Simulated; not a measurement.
# SiO2: the cost of one run

Method: DFT PBE, scalar-relativistic, plane waves, PAW.

## (1) Starting point

The structure is tetragonal, space group P4_2/mnm (No. 136). Conventional cell: a = 4.488 Å, b = 4.488 Å, c = 2.905 Å, α = 90.00°, β = 90.00°, γ = 90.00°. Around Ge (site symmetry mmm) lie 6 O at 1.90 to 1.95 Å. Around O (site symmetry m2m) lie 3 Ge at 1.90 to 1.95 Å.

Coordinates:

```
Ge O
1.0
     4.48763    0.00000    0.00000
     0.00000    4.48763    0.00000
     0.00000    0.00000    2.90492
Ge O
2 4
Direct
  0.00000 0.00000 0.00000
  0.50000 0.50000 0.50000
  0.30714 0.30714 0.00000
  0.19286 0.80714 0.50000
  0.69286 0.69286 0.00000
  0.80714 0.19286 0.50000
```

It is the result of an earlier relaxation at this level (volume 9.75 Å³/atom; gap on the mesh: 1.23 eV).

(A quick probe on a coarse mesh, which set the mesh and smearing, is not shown.)

## (3) Rough relaxation on the coarse mesh (SiO2, the other end member)

The input, input.yaml:

```yaml
crystal:
  lattice:
    - [4.3885439548, 0.0, 0.0]
    - [0.0, 4.3885439548, 0.0]
    - [0.0, 0.0, 2.8407849725]
  atoms:
    - { symbol: Si, position: [0.0, 0.0, 0.0] }
    - { symbol: Si, position: [0.5, 0.5, 0.5] }
    - { symbol: O, position: [0.3071391089, 0.3071391089, 0.0] }
    - { symbol: O, position: [0.1928608911, 0.8071391089, 0.5] }
    - { symbol: O, position: [0.6928608911, 0.6928608911, 0.0] }
    - { symbol: O, position: [0.8071391089, 0.1928608911, 0.5] }
basis:
  ecutwfc: 420
kpoints:
  mp_grid: { grid: [4, 4, 8] }
hamiltonian:
  xc: pbe
scf:
  occupations: { method: gaussian, width: 0.1 }
output:
  forces: true
  stress: true
  eigenvalues: true
relax:
  adjacent_minimum: "off"
  f_tol: 0.05
  max_steps: 60
  cell: { stress_tol: 0.5 }
```

Command:

```
$ dft run input.yaml --threads 2 --pin off --max-ram 5120MiB --backend cpu --events-out ev --progress --plain --runs-dir out
```

Q: Estimate wall time and peak memory on 2 threads of Arm Neoverse V1, shared host.

About 8.7 s, with a peak of 0.33 GiB.
